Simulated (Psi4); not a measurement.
# IRb (RbI): M06-2X/def2-SVP (core potential, ints tolerance 1e-12, sweep point 6)

Aim: the vertical ionisation energy of IRb (RbI) at M06-2X/def2-SVP (core potential, ints tolerance 1e-12, sweep point 6), from 2 runs. 

The calculation is run with Psi4 1.11.

## 1. The molecule

IRb has 2 atoms, charge 0, and is taken as a singlet. SMILES: `[Rb][I]`. The bond length is the measured one.

Bond lengths: Rb1–I2 3.177 Å.

## 2. The energy at M06-2X/def2-SVP (core potential, ints tolerance 1e-12, sweep point 6)

Input file job.inp:

```
memory 1.6 GB

molecule {
  0 1
  Rb     0.000000     0.000000     0.000000
  I      0.000000     0.000000     3.176879
  units angstrom
  symmetry c1
}

set {
  puream true
  scf_type direct
  dft_radial_points 99
  dft_spherical_points 590
  ints_tolerance 1e-12
  maxiter 60
}

E, wfn = energy('m06-2x/def2-SVP', return_wfn=True)
```

Run with:

```
$ psi4 job.inp job.out -n 1
```

job.out (excerpt; [...] marks lines left out):

```text
[...]
    !!!  WARNING: ECP capability is in beta. Please check occupations closely.  !!!
[...]
  Running in c1 symmetry.
[...]
  Nuclear repulsion =   37.478566983744109
[...]
  Multiplicity = 1
[...]
  Nalpha       = 17
  Nbeta        = 17
[...]
    Number of basis functions: 50
[...]
   @DF-RKS iter   1:  -321.56724487814154   -3.47683e+00   1.04818e-02 ADIIS/DIIS
[...]
   @RKS iter  10:  -321.74899879594670   -1.37425e-09   2.68348e-07 DIIS
[...]
    Orbital Energies [Eh]
    ---------------------
    Doubly Occupied:
       1A     -6.988105     2A     -4.976112     3A     -4.974559
       4A     -4.974559     5A     -1.945182     6A     -1.944516
       7A     -1.944516     8A     -1.943028     9A     -1.943021
      10A     -1.384596    11A     -0.729779    12A     -0.729381
      13A     -0.729381    14A     -0.656292    15A     -0.243911
      16A     -0.233272    17A     -0.233272
[...]
  @RKS Final Energy:  -321.74899879594670
   => Energetics <=
    Nuclear Repulsion Energy =             37.4785669837441091
    One-Electron Energy =                -635.1503055014188703
    Two-Electron Energy =                 288.4922950764509437
    DFT Exchange-Correlation Energy =     -12.5695553547229029
    Empirical Dispersion Energy =           0.0000000000000000
    VV10 Nonlocal Energy =                  0.0000000000000000
    Total Energy =                       -321.7489987959467044
[...]
 Multipole Moments:
 ------------------------------------------------------------------------------------
     Multipole            Electronic (a.u.)      Nuclear  (a.u.)        Total (a.u.)
 ------------------------------------------------------------------------------------
 L = 1.  Multiply by 2.5417464519 to convert [e a0] to [Debye]
 Dipole X            :         -0.0000000            0.0000000           -0.0000000
 Dipole Y            :          0.0000000            0.0000000            0.0000000
 Dipole Z            :        -32.4505611           27.7943336           -4.6562274
 Magnitude           :                                                    4.6562274
[...]
```

Wall time 4.2 s (1 thread of AMD EPYC 9R45 (Zen 5), shared host); peak memory 0.53 GiB.

## 3. The doublet cation

Input file calc.in:

```
memory 1600 mb

molecule geom {
  1 2
  Rb     0.000000     0.000000     0.000000
  I      0.000000     0.000000     3.176879
  units angstrom
  symmetry c1
}

set {
  basis def2-SVP
  reference uks
  puream true
  scf_type direct
  dft_radial_points 99
  dft_spherical_points 590
  ints_tolerance 1e-12
  maxiter 150
}

e, wfn = energy("m06-2x", return_wfn=True)
```

Run with:

```
$ psi4 -i calc.in -o calc.out -n 1
```

calc.out (excerpt; [...] marks lines left out):

```text
[...]
    !!!  WARNING: ECP capability is in beta. Please check occupations closely.  !!!
[...]
  Running in c1 symmetry.
[...]
  Nuclear repulsion =   37.478566983744109
[...]
  Multiplicity = 2
[...]
  Nalpha       = 17
  Nbeta        = 16
[...]
    Number of basis functions: 50
[...]
   @DF-UKS iter   2:  -321.46402575948196   -5.02417e-02   3.41972e-03 DIIS/ADIIS
[...]
   @UKS iter   9:  -321.47396666971804   -5.59430e-09   4.91267e-07 DIIS
[...]
   @S^2 Observed:                7.535556951E-01
[...]
  @UKS Final Energy:  -321.47396666971804
   => Energetics <=
    Nuclear Repulsion Energy =             37.4785669837441091
    One-Electron Energy =                -626.2646354663701231
    Two-Electron Energy =                 279.7603398323653323
    DFT Exchange-Correlation Energy =     -12.4482380194573850
    Empirical Dispersion Energy =           0.0000000000000000
    VV10 Nonlocal Energy =                  0.0000000000000000
    Total Energy =                       -321.4739666697180382
[...]
 Multipole Moments:
 ------------------------------------------------------------------------------------
     Multipole            Electronic (a.u.)      Nuclear  (a.u.)        Total (a.u.)
 ------------------------------------------------------------------------------------
 L = 1.  Multiply by 2.5417464519 to convert [e a0] to [Debye]
 Dipole X            :          0.0000635            0.0000000            0.0000635
 Dipole Y            :         -0.0000666            0.0000000           -0.0000666
 Dipole Z            :        -30.7915512           27.7943336           -2.9972176
 Magnitude           :                                                    2.9972176
[...]
```

Run time: 5.1 s. Hardware: 1 thread of AMD EPYC 9R45 (Zen 5), shared host; peak memory 0.53 GiB.

## 4. What came out

Level: M06-2X/def2-SVP (core potential, ints tolerance 1e-12, sweep point 6).

```
                                          quantity          value
                         singlet IRb: total energy  -321.74900 Eh
                        singlet IRb: dipole moment        11.83 D
                          singlet IRb: HOMO energy       -6.35 eV
                          singlet IRb: LUMO energy       -1.47 eV
                        singlet IRb: HOMO–LUMO gap        4.87 eV
                      doublet cation: total energy  -321.47397 Eh
doublet cation: HOMO energy (highest over α and β)      -13.26 eV
 doublet cation: LUMO energy (lowest over α and β)       -8.71 eV
                              doublet cation: ⟨S²⟩          0.754
vertical ionisation energy (to the doublet cation)       7.484 eV
```

In words: The vertical ionisation energy comes to 7.48 eV (722 kJ/mol). The negative HOMO energy of the first species, 6.35 eV, lies 1.14 eV below that difference.
